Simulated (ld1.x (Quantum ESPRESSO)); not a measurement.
# Pseudopotential generation for platinum: PAW, PBEsol

Do these settings give a usable potential? It is generated, then checked for transferability, scattering, ghosts and hardness.

Method: ld1.x (Quantum ESPRESSO) 7.5, PBEsol, scalar-relativistic.

## Step 1: The design

The settings as typed:

| Quantity | Value |
| --- | --- |
| element | platinum (Pt, Z = 78) |
| type | PAW |
| frozen core | [Xe] 4f14 |
| valence charge | 10 |
| reference configuration | 5d9 6s1 6p0 |
| partial waves | 6s (bound): rcut 2.10, rcutus 2.50 bohr; 6s channel at 0.1 Ry: rcut 2.10, rcutus 2.50 bohr; 6p (bound, empty): rcut 2.70, rcutus 3.20 bohr; 6p channel at 0.55 Ry: rcut 2.70, rcutus 3.20 bohr; 5d (bound): rcut 1.75, rcutus 2.25 bohr; 5d channel at 0.25 Ry: rcut 1.75, rcutus 2.25 bohr |
| local potential | all-electron potential smoothed inside 1.75 bohr (lloc = -1) |
| core correction | Bessel-smoothed model core inside 2.35 bohr |
| augmentation charge | PSQ, radius 1.95 bohr |

The outer shells as boxes (Hund's rule for the drawing; the calculation is spin-unpolarised):

```
[Xe] core
4f [↑↓][↑↓][↑↓][↑↓][↑↓][↑↓][↑↓]
5d [↑↓][↑↓][↑↓][↑↓][↑ ]
6s [↑ ]
6p [  ][  ][  ]
```

The nodes and maxima of the atom's own shells, from an earlier all-electron run, set the scale for the radii.

All-electron outer shells of the reference configuration (PBEsol, scalar-relativistic, ld1.x):

```tsv
shell	level (eV)	outermost node (bohr)	outermost maximum (bohr)
4f	-70.14	–	0.38
5p	-56.04	0.53	0.98
5d	-6.17	0.57	1.26
6s	-5.70	1.14	2.38
6p	-0.78	1.36	3.60
```

## Step 2: The generation run

File Pt.in:

```
 &input
   title='Pt', zed=78., rel=1, dft='PBESOL', iswitch=3,
   config='[Xe] 4f14 5d9 6s1 6p0',
   nld=3, rlderiv=3.50, eminld=-2.0, emaxld=5.0, deld=0.02
 /
 &inputp
   pseudotype=3, lpaw=.true., tm=.true., lloc=-1, rcloc=1.75,
   nlcc=.true., new_core_ps=.true., rcore=2.35,
   which_augfun='PSQ', rmatch_augfun=1.95,
   file_pseudopw='Pt.UPF', file_wfcaegen='ae.wfc', file_wfcncgen='nc.wfc', file_beta='beta', file_chi='chi', file_wfcusgen='us.wfc'
 /
6
6S  1  0   1.00   0.00  2.10  2.50  0.0
6S  1  0   0.00   0.10  2.10  2.50  0.0
6P  2  1   0.00   0.00  2.70  3.20  0.0
6P  2  1   0.00   0.55  2.70  3.20  0.0
5D  3  2   9.00   0.00  1.75  2.25  0.0
5D  3  2   0.00   0.25  1.75  2.25  0.0
 &test
   configts(1)='5d9 6s1 6p0'
 /
```

Command:

```sh
$ ld1.x < Pt.in > Pt.out
```

Output in Pt.out (without the banner and most projector matrices):

```text
     Program LD1 v.7.5
     --------------------------- All-electron run ----------------------------

     Pt
     scalar relativistic calculation

     atomic number is 78.00
     dft =PBESOL   lsd =0 sic =0 latt =0  beta=0.20 tr2=1.0E-14
     Exchange-correlation= PBESOL
                           (   1   4  10   8   0   0   0)
     mesh =1277 r(mesh) =  98.81913 a.u. xmin = -7.00 dx = 0.01250
     1 Ry =  13.60569312 eV, c = 137.03599908

     n l     nl                  e(Ry)          e(Ha)          e(eV)
     1 0     1S 1( 2.00)     -5763.1273     -2881.5637    -78411.3417
     2 0     2S 1( 2.00)     -1012.4421      -506.2211    -13774.9768
     2 1     2P 1( 6.00)      -877.4235      -438.7117    -11937.9549
     3 0     3S 1( 2.00)      -237.8008      -118.9004     -3235.4442
     3 1     3P 1( 6.00)      -198.4911       -99.2456     -2700.6090
     4 0     4S 1( 2.00)       -51.0745       -25.5373      -694.9040
     4 1     4P 1( 6.00)       -38.1844       -19.0922      -519.5247
     3 2     3D 1(10.00)      -155.8772       -77.9386     -2120.8178
     5 0     5S 1( 2.00)        -7.4881        -3.7441      -101.8808
     5 1     5P 1( 6.00)        -4.1189        -2.0594       -56.0404
     4 2     4D 1(10.00)       -22.5406       -11.2703      -306.6800
     4 3     4F 1(14.00)        -5.1551        -2.5776       -70.1388
     5 2     5D 1( 9.00)        -0.4533        -0.2266        -6.1670
     6 0     6S 1( 1.00)        -0.4187        -0.2094        -5.6971
     6 1     6P 1( 0.00)        -0.0572        -0.0286        -0.7784

     final scf error:  7.2E-15 reached in  42 iterations

     Etot =  -36816.733068 Ry,  -18408.366534 Ha, -500917.171913 eV

     Ekin =   41068.331095 Ry,   20534.165548 Ha,  558763.109956 eV
     Encl =  -91511.185894 Ry,  -45755.592947 Ha,-1245073.112596 eV
     Eh   =   14324.191135 Ry,    7162.095568 Ha,  194890.548824 eV
     Exc  =    -698.069405 Ry,    -349.034702 Ha,   -9497.718098 eV

     normalization and overlap integrals

     s(1S/1S) =  1.000000  <r> =   0.0171  <r2> =    0.0004  r(max) =   0.0106
     s(2S/2S) =  1.000000  <r> =   0.0724  <r2> =    0.0062  r(max) =   0.0612
     s(2P/2P) =  1.000000  <r> =   0.0652  <r2> =    0.0052  r(max) =   0.0507
     s(3S/3S) =  1.000000  <r> =   0.1871  <r2> =    0.0401  r(max) =   0.1726
     s(3P/3P) =  1.000000  <r> =   0.1882  <r2> =    0.0411  r(max) =   0.1726
     s(4S/4S) =  1.000000  <r> =   0.4151  <r2> =    0.1945  r(max) =   0.3890
     s(4P/4P) =  1.000000  <r> =   0.4420  <r2> =    0.2221  r(max) =   0.4089
     s(3D/3D) =  1.000000  <r> =   0.1705  <r2> =    0.0340  r(max) =   0.1396
     s(5S/5S) =  1.000000  <r> =   0.9521  <r2> =    1.0177  r(max) =   0.8657
     s(5P/5P) =  1.000000  <r> =   1.1044  <r2> =    1.3820  r(max) =   0.9810
     s(4D/4D) =  1.000000  <r> =   0.4683  <r2> =    0.2536  r(max) =   0.4193
     s(4F/4F) =  1.000000  <r> =   0.5162  <r2> =    0.3248  r(max) =   0.3842
     s(5D/5D) =  1.000000  <r> =   1.6986  <r2> =    3.5132  r(max) =   1.2596
     s(6S/6S) =  1.000000  <r> =   2.9113  <r2> =    9.7729  r(max) =   2.3828
     s(6P/6P) =  1.000000  <r> =   5.0409  <r2> =   31.0227  r(max) =   3.5995

     ------------------------ End of All-electron run ------------------------

     --------------------- Generating PAW atomic setup --------------------

      Generating local potential from pseudized AE potential:
      Matching radius rcloc =   1.7500

      Local pseudo, rcloc= 1.765 Estimated cut-off energy=     8.18 Ry

      Computing core charge for nlcc:

       r > 2.35 : true rho core
      Core charge pseudized with two Bessel functions
      Integrated core pseudo-charge :   2.49
      Wfc-us  6S rcutus= 2.505  Estimated cut-off energy=     7.21 Ry
      Wfc-us  6S rcutus= 2.505  Estimated cut-off energy=     8.07 Ry
      Wfc-us  6P rcutus= 3.216  Estimated cut-off energy=     7.11 Ry
      Wfc-us  6P rcutus= 3.216  Estimated cut-off energy=     8.24 Ry
      Wfc-us  5D rcutus= 2.267  Estimated cut-off energy=    22.85 Ry
      Wfc-us  5D rcutus= 2.267  Estimated cut-off energy=    31.28 Ry

     Required augmentation: PSQ   radius:    1.950000

     Q pseudized with Bessel functions
     Expected ecutrho=     113.8004 due to l1=  2   l2=  2

     Estimated PAW energy = -736.552805 Ryd

     The PAW screened D coefficients
     1.50808     1.31487     0.00000     0.00000     0.00000     0.00000
     1.31487     1.14789     0.00000     0.00000     0.00000     0.00000
     0.00000     0.00000     0.21171     0.27976     0.00000     0.00000
     0.00000     0.00000     0.27976     0.37275     0.00000     0.00000
     0.00000     0.00000     0.00000     0.00000    -0.42286    -0.19626
     0.00000     0.00000     0.00000     0.00000    -0.19626    -0.09673

     The PAW descreened D coefficients (US)
     0.93081     0.77596     0.00000     0.00000     0.00000     0.00000
     0.77596     0.64648     0.00000     0.00000     0.00000     0.00000
     0.00000     0.00000     0.27076     0.33723     0.00000     0.00000
     0.00000     0.00000     0.33723     0.42195     0.00000     0.00000
     0.00000     0.00000     0.00000     0.00000     2.23864     1.63520
     0.00000     0.00000     0.00000     0.00000     1.63520     1.08514

     ------------------- End of pseudopotential generation -------------------

     [... the all-electron block is printed once more ...]


     Computing logarithmic derivative in   3.48881
     Computing logarithmic derivative in   3.48881
     Computing the partial wave expansion
     R is outside the sphere for l=    0 j= 0.00
     R is outside the sphere for l=    0 j= 0.00
     R is outside the sphere for l=    1 j= 0.00
     R is outside the sphere for l=    1 j= 0.00
     R is outside the sphere for l=    2 j= 0.00
     R is outside the sphere for l=    2 j= 0.00

     ---------------------- Testing the pseudopotential ----------------------

     Pt
     scalar relativistic calculation

     atomic number is 78.00   valence charge is 10.00
     dft = SLA  PW   PSX  PSC   lsd =0 sic =0 latt =0  beta=0.20 tr2=1.0E-14
     mesh =1277 r(mesh) =  98.81913 xmin = -7.00 dx = 0.01250

     n l     nl             e AE (Ry)        e PS (Ry)    De AE-PS (Ry)
     3 2     5D   1( 9.00)       -0.45326       -0.45327        0.00000
     1 0     6S   1( 1.00)       -0.41873       -0.41873        0.00000
     2 1     6P   1( 0.00)       -0.05721       -0.05721        0.00000

     eps = 5.2E-15  iter =  5

     Etot =  -36816.733068 Ry,  -18408.366534 Ha, -500917.171913 eV
     Etotps =  -736.552812 Ry,    -368.276406 Ha,  -10021.311530 eV

     Ekin =     132.400832 Ry,      66.200416 Ha,    1801.405088 eV
     Encl =    -221.493984 Ry,    -110.746992 Ha,   -3013.579170 eV
     Ehrt =      50.609739 Ry,      25.304869 Ha,     688.580576 eV
     Ecxc =    -698.069399 Ry,    -349.034700 Ha,   -9497.718024 eV
     (Ecc =      -1.964491 Ry,      -0.982246 Ha,     -26.728262 eV)

     ---------------------- End of pseudopotential test ----------------------
```

Run time: 2.8 s. Hardware: 1 thread of Neoverse-V1, shared host. (Generation and the later configuration tests together.)

Partial waves on a coarse radial grid (AE all-electron, PS pseudo):

```csv
r (bohr),6s AE,6s PS,5d AE,5d PS
0.160,-0.1181,0.0609,0.1497,0.0034
0.320,0.1941,0.1217,-0.3744,0.0256
0.480,-0.0095,0.1822,-0.2309,0.0801
0.640,-0.2530,0.2422,0.1693,0.1703
0.800,-0.2997,0.3012,0.5079,0.2894
0.960,-0.1952,0.3588,0.7163,0.4211
1.120,-0.0247,0.4142,0.8136,0.5452
1.280,0.1537,0.4664,0.8356,0.6424
1.440,0.3109,0.5145,0.8126,0.6998
1.600,0.4366,0.5574,0.7652,0.7139
1.760,0.5298,0.5940,0.7067,0.6905
1.920,0.5940,0.6233,0.6446,0.6423
2.080,0.6338,0.6443,0.5834,0.5835
2.240,0.6539,0.6563,0.5252,0.5252
2.400,0.6587,0.6588,0.4713,0.4713
2.560,0.6517,0.6517,0.4218,0.4218
2.720,0.6358,0.6358,0.3770,0.3770
2.880,0.6137,0.6137,0.3366,0.3366
3.040,0.5870,0.5870,0.3002,0.3002
3.200,0.5574,0.5574,0.2676,0.2676
3.360,0.5260,0.5260,0.2385,0.2385
3.520,0.4939,0.4939,0.2124,0.2124
3.680,0.4618,0.4618,0.1892,0.1892
3.840,0.4301,0.4301,0.1685,0.1685
4.000,0.3994,0.3994,0.1501,0.1501
4.160,0.3698,0.3698,0.1336,0.1336
```

(Part 1 of 2 ends here.)
